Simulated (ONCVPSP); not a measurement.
# Copper: generating and testing an ONCV potential

Task: generate the file, and judge it by its errors in other configurations, its logarithmic derivatives, its ghosts and its cutoff.

Method: ONCVPSP 4.0.1.1 (patched build), LDA (Perdew-Wang 92), scalar-relativistic.

## (1) The atom and the settings

Typed settings, in words:

| Item | Value |
| --- | --- |
| element | copper (Cu, Z = 29) |
| type | optimised norm-conserving Vanderbilt (ONCV) |
| frozen core | [Ar] |
| valence charge | 11 |
| reference configuration | 3d10 4s0.5 4p0.5 |
| partial waves | 4s: rc 1.95 bohr, ncon 4, nbas 7, qcut 4 1/bohr, 2 projectors, debl 1.5 Ha; 4p: rc 3.60 bohr, ncon 3, nbas 8, qcut 2.2 1/bohr, 2 projectors, debl 0.8 Ha; 3d: rc 0.80 bohr, ncon 5, nbas 9, qcut 11.2 1/bohr, 2 projectors, debl 1.7 Ha |
| local potential | polynomial inside 0.50 bohr (lpopt 5, dvloc0 -1 Ha) |
| core correction | Teter function, parameters optimised by the program |

An earlier all-electron run gives the scale for the radii.

All-electron outer shells of the reference configuration (LDA (PZ), scalar-relativistic, ld1.x):

```tsv
shell	level (eV)	outermost node (bohr)	outermost maximum (bohr)
3s	-115.27	0.29	0.61
3p	-73.16	0.26	0.62
3d	-6.44	–	0.60
4s	-5.66	0.89	2.21
4p	-1.41	0.97	3.39
```

## (2) Generating the potential

Cu.dat reads:

```
# ATOM AND REFERENCE CONFIGURATION
# atsym  z   nc   nv     iexc    psfile
  Cu 29.00    5    3  -001012      upf
#
#   n    l    f
    1    0    2.00
    2    0    2.00
    2    1    6.00
    3    0    2.00
    3    1    6.00
    3    2   10.00
    4    0    0.50
    4    1    0.50
#
# PSEUDOPOTENTIAL AND OPTIMIZATION
# lmax
    2
#
#   l,   rc,      ep,       ncon, nbas, qcut
    0    1.95    0.00    4    7    4.00
    1    3.60    0.00    3    8    2.20
    2    0.80    0.00    5    9   11.20
#
# LOCAL POTENTIAL
# lloc, lpopt,  rc(5),   dvloc0
    4    5    0.50   -1.00
#
# VANDERBILT-KLEINMAN-BYLANDER PROJECTORs
# l, nproj, debl
    0    2    1.50
    1    2    0.80
    2    2    1.70
#
# MODEL CORE CHARGE
# icmod, fcfact, rcfact
    4    0.55    0.00
#
# LOG DERIVATIVE ANALYSIS
# epsh1, epsh2, depsh
   -2.00    5.00    0.02
#
# OUTPUT GRID
# rlmax, drl
    6.00    0.01
#
# TEST CONFIGURATIONS
# ncnf
    4
# nvcnf
#   n    l    f
    3
    3    2   10.00
    4    0    1.00
    4    1    0.00
#
    3
    3    2   10.00
    4    0    0.00
    4    1    0.00
#
    3
    3    2    9.00
    4    0    0.00
    4    1    0.00
#
    3
    3    2    9.00
    4    0    2.00
    4    1    0.00
#
```

Command:

```
$ oncvpsp.x < Cu.dat > Cu.out
```

Output in Cu.out (without the consistency checks and plot data):

```text
ONCVPSP  (Optimized Norm-Conservinng Vanderbilt PSeudopotential)
scalar-relativistic version 4.0.1.1, modified

#   n    l    f        energy (Ha)
    1    0    2.00    -3.2466118E+02
    2    0    2.00    -3.9007203E+01
    2    1    6.00    -3.3716718E+01
    3    0    2.00    -4.2362965E+00
    3    1    6.00    -2.6887553E+00
    3    2   10.00    -2.3677015E-01
    4    0    0.50    -2.0797491E-01
    4    1    0.50    -5.1670966E-02

Reference configufation results
  iterations    36
  all-electron total energy (Ha)   -1.65218724D+03

Begin loop to  construct optimized pseudo wave functions
and semi-local pseudopoentials for all angular momenta

   Wellstate for l =  0  n =  5
     eigenvalue =   1.2920
     asymptotic potential =   1.7920
     half-point radius =  3.2326

Calculating optimized projector #   1

 for l=   0

    Fraction of norm inside rc  0.231950
    Optimizing pswf for qcut=   4.00 a_B^-1,  ecut=   7.99 Ha
    Residual kinetic energy error=  5.25D-05 Ha

    Energy error per electron        Cutoff
         Ha          eV             Ha
         0.01000     0.27211        3.58
         0.00100     0.02721        5.78
         0.00010     0.00272        7.49
         0.00001     0.00027       13.56

Calculating optimized projector #   2

 for l=   0

    Fraction of norm inside rc  0.242383
    Optimizing pswf for qcut=   4.00 a_B^-1,  ecut=   7.99 Ha
    Residual kinetic energy error=  9.00D-04 Ha

    Energy error per electron        Cutoff
         Ha          eV             Ha
         0.01000     0.27211        5.51
         0.00100     0.02721        7.85
         0.00010     0.00272       41.04
         0.00001     0.00027       48.11

   Wellstate for l =  1  n =  6
     eigenvalue =   0.7483
     asymptotic potential =   1.2483
     half-point radius =  7.4112

Calculating optimized projector #   1

 for l=   1

    Fraction of norm inside rc  0.366404
    Optimizing pswf for qcut=   2.19 a_B^-1,  ecut=   2.41 Ha
    Residual kinetic energy error=  9.79D-06 Ha

    Energy error per electron        Cutoff
         Ha          eV             Ha
         0.01000     0.27211        0.72
         0.00100     0.02721        1.33
         0.00010     0.00272        1.91
         0.00001     0.00027        2.71

Calculating optimized projector #   2

 for l=   1

    Fraction of norm inside rc  0.206804
    Optimizing pswf for qcut=   2.19 a_B^-1,  ecut=   2.41 Ha
    Residual kinetic energy error=  3.47D-05 Ha

    Energy error per electron        Cutoff
         Ha          eV             Ha
         0.01000     0.27211        1.46
         0.00100     0.02721        1.78
         0.00010     0.00272        2.45
         0.00001     0.00027       12.67

   Wellstate for l =  2  n =  4
     eigenvalue =   1.4632
     asymptotic potential =   1.9632
     half-point radius =  2.4558

Calculating optimized projector #   1

 for l=   2

    Fraction of norm inside rc  0.453217
    Optimizing pswf for qcut=  11.20 a_B^-1,  ecut=  62.77 Ha
    Residual kinetic energy error=  1.49D-01 Ha

    Energy error per electron        Cutoff
         Ha          eV             Ha
         0.01000     0.27211      364.24
         0.00100     0.02721      450.87
         0.00010     0.00272      498.78
         0.00001     0.00027      654.83

Calculating optimized projector #   2

 for l=   2

    Fraction of norm inside rc  0.099703
    Optimizing pswf for qcut=  11.20 a_B^-1,  ecut=  62.77 Ha
    Residual kinetic energy error=  4.87D-02 Ha

    Energy error per electron        Cutoff
         Ha          eV             Ha
         0.01000     0.27211       80.85
         0.00100     0.02721      471.47
         0.00010     0.00272      582.96
         0.00001     0.00027      635.30

Construct Vanderbilt / Kleinmman-Bylander projectors

B matrix Hermiticity error, ll=   0
   1   2    7.5492E-05

  Orthonormal projector coefficients  1.1478E+01  1.3315E+00

B matrix Hermiticity error, ll=   1
   1   2   -1.2749E-05

  Orthonormal projector coefficients  5.3493E+00  1.2853E-01

B matrix Hermiticity error, ll=   2
   1   2    2.5517E-04

  Orthonormal projector coefficients -2.3268E+02 -1.8632E+01

Model core correction analysis
  based on d2Exc/dn_idn_j

d2excae - all-electron derivatives

   -2.429745D-02   -7.841538D-03   -3.077516D-03
   -7.838178D-03   -3.451587D-02   -2.528189D-02
   -3.075103D-03   -2.524537D-02   -3.667265D-02

d2excps - pseudofunction derivatives with no core correction

   -4.135100D-02   -8.528081D-03   -3.288833D-03
   -8.524643D-03   -3.533176D-02   -2.540790D-02
   -3.286446D-03   -2.537154D-02   -3.663948D-02

rms 2nd derivative error    5.701405E-03

rmatch, rhocmatch    0.9114    8.8181

Coarse scan for minimum error
  matrix elements: rms 2nd-derivative errors (mHa)
  column index : amplitude prefactor to rhocmatch
  row index : scale prefactor to rmatch

         1.500  2.000  2.500  3.000  3.500  4.000  4.500  5.000  5.500  6.000

  1.0    4.938  4.719  4.513  4.319  4.135  3.961  3.796  3.639  3.488  3.345
  1.1    4.724  4.448  4.191  3.950  3.724  3.511  3.310  3.120  2.940  2.769
  1.2    4.494  4.159  3.850  3.563  3.296  3.047  2.813  2.594  2.387  2.192
  1.3    4.251  3.859  3.500  3.170  2.865  2.583  2.321  2.076  1.848  1.633
  1.4    4.001  3.553  3.148  2.780  2.443  2.133  1.847  1.582  1.337  1.108
  1.5    3.749  3.250  2.804  2.403  2.040  1.709  1.407  1.131  0.878  0.650
  1.6    3.499  2.957  2.479  2.054  1.675  1.337  1.036  0.775  0.564  0.433
  1.7    3.261  2.685  2.188  1.757  1.387  1.076  0.834  0.684  0.648  0.715
  1.8    3.044  2.454  1.963  1.562  1.253  1.045  0.953  0.971  1.070  1.212
  1.9    2.867  2.296  1.857  1.546  1.366  1.312  1.361  1.477  1.629  1.799

Nelder-Mead iteration
 converged in  17 steps
amplitude prefactor, scale prefactor
    8.9746    1.3970

Optimized Teter model core charge

d2excps - pseudofunction derivatives with core correction

   -2.429494D-02   -7.627701D-03   -3.053145D-03
   -7.624216D-03   -3.497127D-02   -2.531759D-02
   -3.050737D-03   -2.528121D-02   -3.661584D-02

rms 2nd derivative error    1.843515E-04

Pseudoatom total energy  -50.761968

Diagnostic tests using Vanderbilt-Kleinman-Bylander pseudopotentials
  1 or more projectors used as specified by nproj input data

   l    rcore       rmatch      e in        delta e   norm test  slope test

   0   1.9599387   2.0194467  -0.2079749  -0.0000005   1.0000162   1.0000077
   0   1.9599387   2.0194467   1.2920251   0.0000019   1.0001711   1.0001711

   1   3.6077507   3.7172898  -0.0516710  -0.0000009   1.0000037   0.9998986
   1   3.6077507   3.7172898   0.7483290   0.0000351   1.0000197   1.0000197

   2   0.8037914   0.8281963  -0.2367701   0.0000227   1.0001500   1.0001242
   2   0.8037914   0.8281963   1.4632298  -0.0000146   1.0004195   1.0004195

 Testing for bound ghosts
   n   l    E NL Schr. Eq   E Basis Diag.   E Cutoff

       0                      -21.101981     48.45  WARNING - GHOST(-)
   1   0       -0.207975       -0.194155     48.45

       1                       -5.803866     23.14  WARNING - GHOST(-)
   2   1       -0.051672       -0.048620     23.14

   3   2       -0.236747       -0.167594    684.86

 Testing for highly-localized positive-energy ghosts
       l    <radius>/rc     E Basis Diag.   E Cutoff

       0        0.524791        3.318659     48.45  WARNING - GHOST(+)

       2        0.966701      132.995812    684.86  WARNING - GHOST(+)

       2        0.854680      254.063533    684.86  WARNING - GHOST(+)

Test configuration 0

   n   l     f        eae           eps        diff
   1   0  2.0000 -324.66117677
   2   0  2.0000  -39.00720299
   2   1  6.0000  -33.71671842
   3   0  2.0000   -4.23629649
   3   1  6.0000   -2.68875534
   3   2 10.0000   -0.23677015   -0.23674741    2.27D-05
   4   0  0.5000   -0.20797491   -0.20797538   -4.70D-07
   4   1  0.5000   -0.05167097   -0.05167190   -9.34D-07

    Total energies and differences
      AE_ref= -1.65218724D+03  AE_tst= -1.65218724D+03  dif=  0.00D+00
      PS_ref= -5.07619681D+01  PS_tst= -5.07619681D+01  dif=  7.11D-14
      PSP excitation error= -7.11D-14

Test configuration 1

   n   l     f        eae           eps        diff
   1   0  2.0000 -324.61996195
   2   0  2.0000  -38.96871653
   2   1  6.0000  -33.67802090
   3   0  2.0000   -4.19494765
   3   1  6.0000   -2.64713068
   3   2 10.0000   -0.19566612   -0.19624148   -5.75D-04
   4   0  1.0000   -0.17853985   -0.17833860    2.01D-04

    Total energies and differences
      AE_ref= -1.65218724D+03  AE_tst= -1.65226354D+03  dif= -7.63D-02
      PS_ref= -5.07619681D+01  PS_tst= -5.08382284D+01  dif= -7.63D-02
      PSP excitation error= -3.27D-05

Test configuration 2

   n   l     f        eae           eps        diff
   1   0  2.0000 -324.93950587
   2   0  2.0000  -39.27851046
   2   1  6.0000  -33.98869132
   3   0  2.0000   -4.51415194
   3   1  6.0000   -2.96742625
   3   2 10.0000   -0.51474213   -0.51367805    1.06D-03

    Total energies and differences
      AE_ref= -1.65218724D+03  AE_tst= -1.65195377D+03  dif=  2.33D-01
      PS_ref= -5.07619681D+01  PS_tst= -5.05281663D+01  dif=  2.34D-01
      PSP excitation error= -3.32D-04

Test configuration 3

psatom: WARNING lschvkbb convergence error n,l,iter=   2   1   4
ea(ii),et,emin,emax -5.626067E-02 -6.188674E-02 -6.188674E-02 -6.188674E-02
run_config: WARNING for fully non-local PS atom, stg. 1
 WARNING no output for configuration 4

Test configuration 4

   n   l     f        eae           eps        diff
   1   0  2.0000 -324.81129017
   2   0  2.0000  -39.18129372
   2   1  6.0000  -33.88838731
   3   0  2.0000   -4.38840659
   3   1  6.0000   -2.83605726
   3   2  9.0000   -0.35991576   -0.37006669   -1.02D-02
   4   0  2.0000   -0.22200894   -0.22028772    1.72D-03

    Total energies and differences
      AE_ref= -1.65218724D+03  AE_tst= -1.65218958D+03  dif= -2.34D-03
      PS_ref= -5.07619681D+01  PS_tst= -5.07589675D+01  dif=  3.00D-03
      PSP excitation error= -5.34D-03
```

It took 4.3 s on 1 thread of AMD EPYC 9R45, shared host.

Partial waves on a coarse radial grid (AE all-electron, PS pseudo):

| r (bohr) | 3d AE | 3d PS |
| --- | --- | --- |
| 0.180 | 0.3258 | 0.1398 |
| 0.360 | 0.7883 | 0.7019 |
| 0.540 | 0.9635 | 1.0691 |
| 0.720 | 0.9471 | 0.9476 |
| 0.900 | 0.8573 | 0.8572 |
| 1.080 | 0.7517 | 0.7516 |
| 1.260 | 0.6512 | 0.6511 |
| 1.440 | 0.5621 | 0.5620 |
| 1.620 | 0.4851 | 0.4851 |
| 1.800 | 0.4193 | 0.4192 |
| 1.980 | 0.3631 | 0.3631 |
| 2.160 | 0.3151 | 0.3151 |
| 2.340 | 0.2740 | 0.2740 |
| 2.520 | 0.2388 | 0.2387 |
| 2.700 | 0.2084 | 0.2084 |
| 2.880 | 0.1821 | 0.1821 |
| 3.060 | 0.1594 | 0.1594 |
| 3.240 | 0.1396 | 0.1396 |
| 3.420 | 0.1225 | 0.1225 |
| 3.600 | 0.1075 | 0.1075 |
| 3.780 | 0.0945 | 0.0945 |
| 3.960 | 0.0830 | 0.0830 |
| 4.140 | 0.0730 | 0.0730 |
| 4.320 | 0.0643 | 0.0643 |
| 4.500 | 0.0566 | 0.0566 |
| 4.680 | 0.0499 | 0.0499 |

Densities times 4π (e/bohr³); a dash where the program caps the true core:

```
r (bohr)  pseudo valence  true core  model core
   0.180           6.037          –       74.28
   0.540           39.22      43.31       44.35
   0.900           9.103      9.364       14.92
   1.260           2.727      1.297       2.397
   1.620          0.9662     0.1723      0.1062
   1.980          0.4007    0.02355    0.000632
   2.340          0.1884   0.003348   0.0004864
   2.700         0.09763  0.0004931   5.959e-05
   3.060         0.05442  7.475e-05   1.019e-05
   3.420         0.03208  1.162e-05   7.807e-06
   3.780         0.01982  1.841e-06   1.408e-07
   4.140         0.01273      3e-07           0
   4.500        0.008444  5.763e-09           0
```

## (3) The configuration tests of the same run

1 test gave no usable energy difference (3d9 4s0 4p0).

Energies count from the reference configuration 3d10 4s0.5 4p0.5; the error is all-electron less pseudo.

| valence configuration | charge | ΔE all-electron (eV) | error AE − PS (meV) |
| --- | --- | --- | --- |
| 3d10 4s1 4p0 | 0 | -2.076 | -0.9 |
| 3d10 4s0 4p0 | +1 | 6.353 | -9.0 |
| 3d9 4s2 4p0 | 0 | -0.064 | -145 |

## (4) Does it scatter like the atom?

Taken from the files of the generation run. The phase is arctan(r·R′/R) of the radial function R, unwrapped, with energies in Ha. A pole is an energy at which the radial function vanishes at the test radius. The pseudo phase is shifted by a multiple of π to meet the all-electron one at the reference energy. Levels narrower than the energy grid can be missing from the poles. The last column is the largest difference on the grid between −0.5 and +0.5 Ha.

| channel | radius (bohr) | reference (Ha) | poles AE | poles PS | window around the reference with phases within 0.05 rad (Ha) | largest difference near zero (rad) |
| --- | --- | --- | --- | --- | --- | --- |
| s | 1.98 | -0.21 | 1.97 | 1.96, 3.43 | below 2.9 | 0.000 |
| p | 3.65 | -0.05 | 0.30, 2.03, 4.74 | 0.30, 1.95, 3.66 | below 2.3 | 0.000 |
| d | 0.81 | -0.24 | 4.32 | 4.31 | the whole range | 0.000 |

Phases (rad) along the scan:

```
E (Ha)    p AE    p PS    s AE    s PS
 -1.98   1.406   1.406   1.154   1.151
 -1.62   1.384   1.384   1.068   1.065
 -1.26   1.350   1.350   0.923   0.921
 -0.90   1.291   1.291   0.647   0.645
 -0.54   1.146   1.146   0.092   0.091
 -0.18   0.162   0.162  -0.621  -0.621
  0.18  -1.455  -1.455  -1.052  -1.052
  0.54  -1.756  -1.756  -1.266  -1.266
  0.90  -2.813  -2.814  -1.387  -1.387
  1.26  -4.434  -4.439  -1.467  -1.467
  1.62  -4.621  -4.628  -1.525  -1.525
  1.98  -4.703  -4.719  -1.572  -1.573
  2.34  -4.771  -4.826  -1.615  -1.619
  2.70  -4.874  -5.782  -1.657  -1.673
  3.06  -5.350  -7.702  -1.704  -1.810
  3.42  -7.493  -7.815  -1.762  -4.703
  3.78  -7.722  -7.872  -1.843  -4.838
  4.14  -7.792  -7.931  -1.976  -4.917
  4.50  -7.832  -8.053  -2.253  -5.016
  4.86  -7.864  -9.234  -2.942  -5.181
```

## (5) Convergence and ghost test

From the same output: the cutoffs (Ha) at which the residual kinetic energy of the hardest occupied pseudo-wave falls to 1 and 0.1 mHa per electron are 451 Ha and 499 Ha.

The program's own ghost test: GHOST(-) flagged for s at -574.2 eV, p at -157.9 eV; GHOST(+) flagged for s at 90.3 eV, d at 3619.0 eV, d at 6913.4 eV.

Cutoff (Ha) at which the first wave of each channel reaches a given error (Ha per electron):

```
  error     s    p      d
1.0e-02   3.6  0.7  364.2
3.2e-03   4.8  1.1  418.7
1.0e-03   5.8  1.3  450.9
3.2e-04   6.6  1.6  477.1
1.0e-04   7.5  1.9  498.8
3.2e-05   9.3  2.3  528.1
1.0e-05  13.6  2.7  654.8
```

## (6) Results

```
                                                quantity                                        value
  cutoffs for 1 and 0.1 mHa per electron, occupied waves                            451 Ha and 499 Ha
                                            bound ghosts             s at -574.21 eV, p at -157.93 eV
                                          GHOST(+) flags       s at 90 eV, d at 3619 eV, d at 6913 eV
                            largest test error (AE − PS)  -145 meV, for 3d9 4s2 4p0 (1 test unsolved)
largest phase difference near zero energy, channels read                                    0.000 rad
 rms error of d²Exc/dn², without and with the model core                            5.70 and 0.18 mHa
```

In words: A bound ghost (s, p) makes it unfit for use: electrons can fall into a state that the atom doesn't have. The worst unpolarised test, 3d9 4s2 4p0, is off by 145 meV on 0.1 eV; by total energies transferability rates as poor. Of the tests 1 gave no usable energy difference, which is a warning in itself. It counts as very hard, with 451 Ha needed at the looser tolerance. At the looser tolerance the 3d wave is the slowest; 4s needs 6 Ha. Near zero energy the phases of the channels with partial waves agree within 0.001 rad. The program also flags highly localised states, GHOST(+) (s, d). All of this concerns the isolated atom, not yet a solid.
